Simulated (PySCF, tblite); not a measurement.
**C₅H₈AsNO₂: geometry, infrared bands and NMR shifts**

Aim: predict the infrared bands and NMR shifts of C₅H₈AsNO₂ (`NC(=O)C[As]1CC(=O)C1`).

The runs use tblite 0.8.0 and PySCF 2.14.0, with density-fitted response routines of our own; the level of theory stands in each step. All values are computed, except where a source is named. Atoms count from 0, in the outputs and in this text.

## Step 1: Starting geometry

17 atoms, charge 0, multiplicity 1; geometry from: force field or distance geometry start.

Bonds of the start (Å): N0–C1 1.42, C1–O2 1.25, C1–C3 1.50, C3–As4 1.99, As4–C5 1.95, C5–C6 1.52, C6–O7 1.22, C6–C8 1.52, C8–As4 1.94, N0–H9 1.05, N0–H10 1.05, C3–H11 1.10, C3–H12 1.13, C5–H13 1.12, C5–H14 1.11, C8–H15 1.11, C8–H16 1.12.

## Step 2: Optimising the geometry with GFN2-xTB

What the job is given:

```
{"job": {"kind": "relax", "xc": "GFN2-xTB", "basis": "xTB"}, "charge": 0, "multiplicity": 1}
N     -3.076200    -0.641000    -0.765000
C     -2.000500     0.279700    -0.902600
O     -1.911300     1.016200    -1.902800
C     -0.921700     0.328000     0.136500
As     0.363800    -1.155800    -0.162400
C      1.547300    -0.085600    -1.280700
C      2.510400     0.482900    -0.249000
O      3.470000     1.243700    -0.270900
C      1.797900    -0.307200     0.839600
H     -3.152500    -1.279200     0.062900
H     -3.830900    -0.680600    -1.498100
H     -0.417100     1.305500     0.124000
H     -1.376200     0.193000     1.161600
H      2.104600    -0.730100    -2.000000
H      1.011200     0.734700    -1.810400
H      2.469500    -1.066000     1.285800
H      1.404800     0.373700     1.633500
```

The run is started by

```
OMP_NUM_THREADS=1 python probes_run.py task.json out
```

The driver reads the jobs from task.json and runs them one after another.

Log:

```text
step      E/eV     max force
  0    -765.74921    3.284
  1    -766.18658    2.413
  2    -766.38789    1.320
  3    -766.50372    0.764
  4    -766.60282    0.734
  5    -766.64435    0.858
  6    -766.67899    0.633
  7    -766.69917    0.367
  8    -766.71078    0.243
  9    -766.71542    0.139
 10    -766.71735    0.097
 11    -766.71818    0.074
 12    -766.71925    0.108
 13    -766.72058    0.118
 14    -766.72254    0.165
 15    -766.72489    0.171
 16    -766.72686    0.119
 17    -766.72801    0.074
 18    -766.72868    0.059
 19    -766.72931    0.077
 20    -766.73006    0.095
 21    -766.73069    0.084
 22    -766.73109    0.060
 23    -766.73147    0.067
 24    -766.73211    0.086
 25    -766.73331    0.161
 26    -766.73515    0.210
 27    -766.73715    0.176
 28    -766.73874    0.089
 29    -766.73982    0.078
 30    -766.74076    0.089
 31    -766.74186    0.103
 32    -766.74301    0.077
 33    -766.74424    0.108
 34    -766.74564    0.108
 35    -766.74719    0.112
 36    -766.74863    0.107
 37    -766.74989    0.094
 38    -766.75100    0.149
 39    -766.75252    0.141
 40    -766.75488    0.134
 41    -766.75762    0.128
 42    -766.75993    0.132
 43    -766.76289    0.175
 44    -766.76589    0.199
 45    -766.76782    0.254
 46    -766.76772    0.389
 47    -766.77110    0.117
 48    -766.77248    0.086
 49    -766.77478    0.178
 50    -766.77625    0.157
 51    -766.77811    0.109
 52    -766.77999    0.109
 53    -766.78222    0.130
 54    -766.78445    0.189
 55    -766.78556    0.313
 56    -766.78847    0.174
 57    -766.79045    0.100
 58    -766.79348    0.109
 59    -766.79584    0.160
 60    -766.79889    0.247
 61    -766.80185    0.162
 62    -766.80406    0.145
 63    -766.80580    0.152
 64    -766.80810    0.149
 65    -766.81166    0.181
 66    -766.81577    0.150
 67    -766.81914    0.156
 68    -766.82149    0.271
 69    -766.82361    0.126
 70    -766.82474    0.072
 71    -766.82537    0.053
 72    -766.82566    0.047
 73    -766.82619    0.063
 74    -766.82651    0.068
 75    -766.82678    0.052
 76    -766.82693    0.036
 77    -766.82704    0.033
 78    -766.82714    0.034
 79    -766.82723    0.030
 80    -766.82732    0.024
 81    -766.82743    0.027
 82    -766.82756    0.042
 83    -766.82773    0.054
 84    -766.82795    0.054
 85    -766.82818    0.040
 86    -766.82833    0.029
 87    -766.82841    0.020
 88    -766.82848    0.025
 89    -766.82857    0.026
 90    -766.82868    0.022
 91    -766.82879    0.026
 92    -766.82886    0.024
 93    -766.82891    0.025
 94    -766.82898    0.024
 95    -766.82906    0.018
 96    -766.82915    0.029
 97    -766.82923    0.023
 98    -766.82932    0.031
 99    -766.82947    0.039
100    -766.82974    0.041
101    -766.83012    0.041
102    -766.83054    0.048
103    -766.83093    0.051
104    -766.83138    0.061
105    -766.83204    0.076
106    -766.83293    0.089
107    -766.83390    0.098
108    -766.83440    0.170
109    -766.83487    0.085
110    -766.83529    0.067
111    -766.83559    0.079
112    -766.83599    0.110
113    -766.83655    0.087
114    -766.83727    0.080
115    -766.83788    0.114
116    -766.83752    0.238
117    -766.83837    0.068
118    -766.83848    0.060
119    -766.83865    0.048
120    -766.83914    0.052
121    -766.83966    0.093
122    -766.84007    0.063
123    -766.84062    0.110
124    -766.84139    0.160
125    -766.84185    0.095
126    -766.84281    0.132
127    -766.84382    0.358
128    -766.84757    0.170
129    -766.85179    0.560
130    -766.85744    0.171
131    -766.86333    0.411
132    -766.86329    0.682
133    -766.87249    0.161
134    -766.87208    0.692
135    -766.87778    0.202
136    -766.88114    0.211
137    -766.88696    0.251
138    -766.89195    0.766
139    -766.89965    0.202
140    -766.90567    0.164
141    -766.91189    0.572
142    -766.91929    0.228
143    -766.92366    0.200
144    -766.93043    0.245
145    -766.93555    0.194
146    -766.94168    0.158
147    -766.94525    0.134
148    -766.94921    0.193
149    -766.95372    0.246
150    -766.95762    0.353
151    -766.96254    0.278
152    -766.96683    0.296
153    -766.97067    0.156
154    -766.97263    0.146
155    -766.97327    0.193
156    -766.97442    0.087
157    -766.97537    0.101
158    -766.97623    0.085
159    -766.97671    0.081
160    -766.97713    0.068
161    -766.97758    0.058
162    -766.97797    0.053
163    -766.97824    0.058
164    -766.97847    0.046
165    -766.97867    0.059
166    -766.97883    0.056
167    -766.97904    0.066
168    -766.97923    0.048
169    -766.97949    0.055
170    -766.97991    0.060
171    -766.98055    0.050
172    -766.98124    0.049
173    -766.98167    0.071
174    -766.98195    0.059
175    -766.98219    0.093
176    -766.98256    0.098
177    -766.98311    0.091
178    -766.98360    0.058
179    -766.98403    0.032
180    -766.98431    0.042
181    -766.98440    0.046
182    -766.98460    0.072
183    -766.98473    0.053
184    -766.98493    0.040
185    -766.98507    0.029
186    -766.98520    0.021
187    -766.98527    0.031
188    -766.98532    0.017
189    -766.98534    0.021
190    -766.98536    0.021
191    -766.98537    0.023
192    -766.98539    0.020
193    -766.98541    0.019
194    -766.98542    0.016
195    -766.98544    0.016
196    -766.98546    0.012
197    -766.98549    0.012
198    -766.98551    0.010
199    -766.98553    0.011
200    -766.98554    0.009
```

The steps of the relaxation: (not every step is listed)

| step | energy from step 0 (eV) | largest force (eV/Å) |
| --- | --- | --- |
| 0 | 0.0000 | 3.2841 |
| 1 | -0.4374 | 2.4127 |
| 2 | -0.6387 | 1.3204 |
| 3 | -0.7545 | 0.7638 |
| 4 | -0.8536 | 0.7344 |
| 5 | -0.8951 | 0.8577 |
| 6 | -0.9298 | 0.6333 |
| 7 | -0.9500 | 0.3670 |
| 8 | -0.9616 | 0.2430 |
| 26 | -0.9859 | 0.2100 |
| 44 | -1.0167 | 0.1992 |
| 62 | -1.0549 | 0.1455 |
| 80 | -1.0781 | 0.0237 |
| 98 | -1.0801 | 0.0309 |
| 116 | -1.0883 | 0.2378 |
| 134 | -1.1229 | 0.6915 |
| 152 | -1.2176 | 0.2960 |
| 170 | -1.2307 | 0.0597 |
| 188 | -1.2361 | 0.0175 |
| 195 | -1.2362 | 0.0164 |
| 196 | -1.2363 | 0.0122 |
| 197 | -1.2363 | 0.0121 |
| 198 | -1.2363 | 0.0102 |
| 199 | -1.2363 | 0.0110 |
| 200 | -1.2363 | 0.0088 |

Close pairs (by a distance rule), those that changed most:

| bond | before (Å) | after (Å) | change (Å) |
| --- | --- | --- | --- |
| N0–C1 | 1.423 | 1.346 | -0.077 |
| As4–C8 | 1.944 | 2.017 | +0.073 |
| As4–C5 | 1.948 | 2.003 | +0.055 |
| N0–H10 | 1.053 | 1.007 | -0.046 |
| N0–H9 | 1.048 | 1.004 | -0.044 |
| C3–H12 | 1.129 | 1.094 | -0.035 |
| C8–H16 | 1.117 | 1.088 | -0.030 |
| C6–C8 | 1.522 | 1.493 | -0.029 |

The end geometry stands in the next job.

## Step 3: Vibrational analysis with GFN2-xTB

What the job is given:

```
{"job": {"kind": "ir", "xc": "GFN2-xTB", "basis": "xTB"}, "charge": 0, "multiplicity": 1}
N     -2.912828     0.403349    -0.865359
C     -1.839686    -0.408941    -0.875564
O     -1.626119    -1.197068    -1.778470
C     -0.900016    -0.297603     0.296009
As     0.683769    -1.369413    -0.251220
C      1.544536     0.010418    -1.420819
C      1.802033     0.731931    -0.135474
O      1.484747     1.868544     0.128995
C      2.058130    -0.371935     0.837223
H     -3.063243     1.076192    -0.135019
H     -3.553122     0.379386    -1.642359
H     -0.648730     0.743910     0.510318
H     -1.370794    -0.726377     1.185522
H      2.439560    -0.418729    -1.869250
H      0.966004     0.558442    -2.161221
H      3.021822    -0.856899     0.695889
H      1.906937    -0.113176     1.882703
```

Log:

```text
mode    cm-1     km/mol
  1      33.6      7.16
  2      51.6      8.62
  3     108.2     11.96
  4     122.4      5.24
  5     191.6     15.83
  6     217.8      1.82
  7     326.9     18.20
  8     341.5    183.69
  9     366.6     11.85
 10     470.6      0.11
 11     479.1     12.75
 12     498.0     29.16
 13     531.4     42.47
 14     540.2      1.72
 15     588.6     18.90
 16     672.1     33.90
 17     696.3     44.62
 18     723.1      8.81
 19     758.0     19.92
 20     820.3     73.67
 21     881.4      1.29
 22     897.8      1.65
 23     927.6      0.46
 24    1036.8     18.09
 25    1037.5     41.98
 26    1052.1     13.98
 27    1058.0      8.75
 28    1080.6     16.31
 29    1129.8     71.50
 30    1147.6     17.54
 31    1318.8    189.82
 32    1397.1     19.61
 33    1401.8      2.31
 34    1410.4      1.02
 35    1455.8    157.42
 36    1715.7    352.80
 37    1756.8    643.46
 38    2930.3     18.90
 39    2943.4      4.62
 40    2971.2     12.37
 41    2985.6     22.72
 42    3002.4     15.85
 43    3003.4     28.31
 44    3462.9     16.83
 45    3539.7     11.16
```

The strongest bands and the atoms that carry them (share of the mass-weighted mode):

| cm⁻¹ | km/mol | atoms |
| --- | --- | --- |
| 342 | 183.7 | H9 64 %, N0 20 %, H10 11 % |
| 696 | 44.6 | C6 43 %, C5 16 %, C8 13 % |
| 820 | 73.7 | H13 15 %, H14 14 %, C5 11 % |
| 1130 | 71.5 | C6 61 %, C5 11 %, C8 11 % |
| 1319 | 189.8 | C1 53 %, H10 20 % |
| 1456 | 157.4 | H9 36 %, H10 27 %, N0 22 %, C1 11 % |
| 1716 | 352.8 | C1 62 %, O2 31 % |
| 1757 | 643.5 | C6 61 %, O7 34 % |

## Step 4: Shielding tensors: PBE0/pcSseg-1

Same as in step 3 but for these lines:

```diff
@@ -1,2 +1,2 @@
-{"job": {"kind": "ir", "xc": "GFN2-xTB", "basis": "xTB"}, "charge": 0, "multiplicity": 1}
+{"job": {"kind": "nmr", "xc": "PBE0", "basis": "pcSseg-1"}, "charge": 0, "multiplicity": 1}
 N     -2.912828     0.403349    -0.865359
```

Method: GIAO PBE0/pcSseg-1 NMR shielding, non-relativistic, gas phase.

Log:

```text
coarse grid: 68488 points
cycle   1  E = -2635.1609037492  dE =  7.886e-01  |g| = 1.313e+00  |ddm| = 4.014e+00
cycle   2  E = -2634.2924559720  dE =  8.684e-01  |g| = 2.418e+00  |ddm| = 3.541e+00
cycle   3  E = -2635.3975699655  dE = -1.105e+00  |g| = 3.886e-01  |ddm| = 2.889e+00
cycle   4  E = -2635.4234060577  dE = -2.584e-02  |g| = 1.262e-01  |ddm| = 3.378e-01
cycle   5  E = -2635.4262477465  dE = -2.842e-03  |g| = 3.298e-02  |ddm| = 1.308e-01
cycle   6  E = -2635.4265569082  dE = -3.092e-04  |g| = 1.013e-02  |ddm| = 5.204e-02
cycle   7  E = -2635.4265817285  dE = -2.482e-05  |g| = 3.443e-03  |ddm| = 1.250e-02
cycle   8  E = -2635.4265836443  dE = -1.916e-06  |g| = 1.471e-03  |ddm| = 3.793e-03
final grid: 145504 points
cycle   9  E = -2635.4267000328  dE =  1.190e-06  |g| = 3.059e-03  |ddm| = 4.432e-03
cycle  10  E = -2635.4266940748  dE =  5.958e-06  |g| = 6.419e-03  |ddm| = 7.055e-03
cycle  11  E = -2635.4267017864  dE = -7.712e-06  |g| = 1.955e-04  |ddm| = 4.894e-03
cycle  12  E = -2635.4267017944  dE = -8.092e-09  |g| = 1.908e-05  |ddm| = 2.009e-04
cycle  13  E = -2635.4267017945  dE = -5.684e-11  |g| = 1.547e-05  |ddm| = 2.949e-05
converged SCF energy = -2635.4267017945

GIAO shielding tensors (ppm)
atom      isotropic    diamagn.    paramagn.     s11        s22        s33       span
  0 N      150.957     321.645    -170.688     52.390    153.901    246.579    194.189
  1 C       11.925     247.764    -235.839    -75.281     12.055     99.000    174.281
  2 O     -102.629     402.830    -505.459   -412.616   -184.610    289.338    701.954
  3 C      148.178     253.732    -105.554    108.545    148.688    187.299     78.754
  4 As    1614.474    2874.388   -1259.914   1320.803   1513.406   2009.212    688.409
  5 C      128.159     254.421    -126.263     71.022    143.811    169.642     98.619
  6 C        2.364     248.941    -246.578    -92.596     -1.131    100.818    193.414
  7 O     -168.772     401.584    -570.357   -516.598   -302.879    313.160    829.759
  8 C      133.819     255.661    -121.842     82.912    144.611    173.936     91.024
  9 H       26.885      32.142      -5.256     22.028     25.741     32.888     10.860
 10 H       26.895      28.560      -1.664     21.947     22.721     36.018     14.071
 11 H       29.639      33.481      -3.842     24.620     30.533     33.763      9.143
 12 H       28.993      31.281      -2.288     24.668     27.551     34.760     10.092
 13 H       28.291      31.302      -3.011     24.470     25.213     35.190     10.720
 14 H       28.917      31.433      -2.517     23.731     27.365     35.654     11.923
 15 H       28.781      31.472      -2.691     24.939     25.426     35.977     11.039
 16 H       29.093      31.348      -2.255     24.265     26.265     36.748     12.483
```

It took 81 s on 1 thread of Arm Neoverse N1, shared host; peak memory 1.1 GiB.

The references, computed at this level on geometries of the same kind, shield at (ppm): 1H TMS 31.72, 13C TMS 186.9, 15N NH3 267.7, 17O H2O 336.1, 75As AsH3 1989. Their shielding less the atom's gives the shift. The references are single molecules in the gas phase, so shifts against H2O, NH3, PH3, H3PO4 or CFCl3 are not on the usual liquid scales and can be off by tens of ppm. Shifts against hydride references such as AlH4− lie on their own scale. Atoms listed in one row are averaged.

| atoms | environment | σ (ppm) | δ (ppm) |
| --- | --- | --- | --- |
| C6 | ketone carbonyl carbon | 2.4 | 184.6 |
| C1 | amide carbonyl carbon | 11.9 | 175.0 |
| C5, C8 | sp3 CH2 bonded to As, α to a carbonyl | 131.0 | 55.9 |
| C3 | sp3 CH2 bonded to As, α to a carbonyl | 148.2 | 38.7 |
| H9 | hydrogen on an amide-type nitrogen | 26.89 | 4.83 |
| H10 | hydrogen on an amide-type nitrogen | 26.90 | 4.82 |
| H13, H14, H15, H16 | hydrogen on an sp3 CH2 bonded to As, α to a carbonyl | 28.77 | 2.95 |
| H11, H12 | hydrogen on an sp3 CH2 bonded to As, α to a carbonyl | 29.32 | 2.40 |
| N0 | amide-type nitrogen | 151.0 | 116.8 |
| O7 | ketone oxygen | -168.8 | 504.9 |
| O2 | amide-type carbonyl oxygen | -102.6 | 438.7 |
| As4 | arsenic bonded to 3 C, in a 4-membered ring | 1614 | 374 |

Charges from the same density, by scheme (e):

| atoms | Mulliken | IAO | Hirshfeld | ESP fit |
| --- | --- | --- | --- | --- |
| N0 | -0.39 | -0.50 | -0.17 | -0.94 |
| C1 | 0.43 | 0.45 | 0.17 | 0.68 |
| O2 | -0.44 | -0.50 | -0.29 | -0.53 |
| C3 | -0.42 | -0.51 | -0.14 | 0.04 |
| As4 | 0.14 | 0.58 | 0.26 | -0.08 |
| C5, C8 | -0.25 | -0.49 | -0.13 | -0.19 |
| C6 | 0.17 | 0.36 | 0.12 | 0.32 |
| O7 | -0.38 | -0.45 | -0.27 | -0.47 |

Mayer bond orders: N0–C1 1.23, C1–O2 1.88, C1–C3 0.93, C3–As4 0.98, As4–C5 0.94, C5–C6 0.94, C6–O7 1.94, C6–C8 0.95, C8–As4 0.92.

Ring of atoms As4, C5, C6, C8: NICS(0) -10.4, NICS(1) -6.4, NICS(1)zz -7.8 ppm (means of both faces; NICS(1) differs between them: -8.5 and -4.2).

The two faces differ (NICS(1)zz -4.8 and -10.8 ppm).

## Step 5: What came out

| quantity | value |
| --- | --- |
| strongest single infrared mode (GFN2-xTB) | 1757 cm⁻¹, 643 km/mol |
| zero-point energy (GFN2-xTB) | 77.3 kcal/mol |
| 13C shifts against TMS (PBE0/pcSseg-1, means over atoms taken as alike) | 184.6, 175.0, 55.9, 38.7 ppm |
| 1H shifts against TMS (PBE0/pcSseg-1, means over atoms taken as alike) | 4.83, 4.82, 2.95, 2.40 ppm |
| 15N shifts against NH3 (PBE0/pcSseg-1) | 116.8 ppm |
| 17O shifts against H2O (PBE0/pcSseg-1) | 504.9, 438.7 ppm |
| 75As shifts against AsH3 (PBE0/pcSseg-1) | 374 ppm |

**Reading.** Over 200 steps the energy fell by 1.236 eV; of the close pairs, N0–C1 changed most, 1.423 to 1.346 Å. No mode is imaginary among the 45: a minimum at this level. The strongest single mode, at 1757 cm⁻¹, moves mainly C6 and O7. GFN2-xTB is a fitted tight-binding method: band positions and strengths are rough. Its intensities can rank the bands wrongly. The most deshielded carbon is C6 (ketone carbonyl carbon), at 184.6 ppm: the double bond to the heteroatom, with no lone-pair donor beside it, deshields it most. At PBE0/pcSseg-1: Shielding is most anisotropic at O7 (span 830 ppm, paramagnetic term -570 ppm). Spin-orbit coupling is left out, which matters for shieldings and couplings at and beside the heavy atoms.
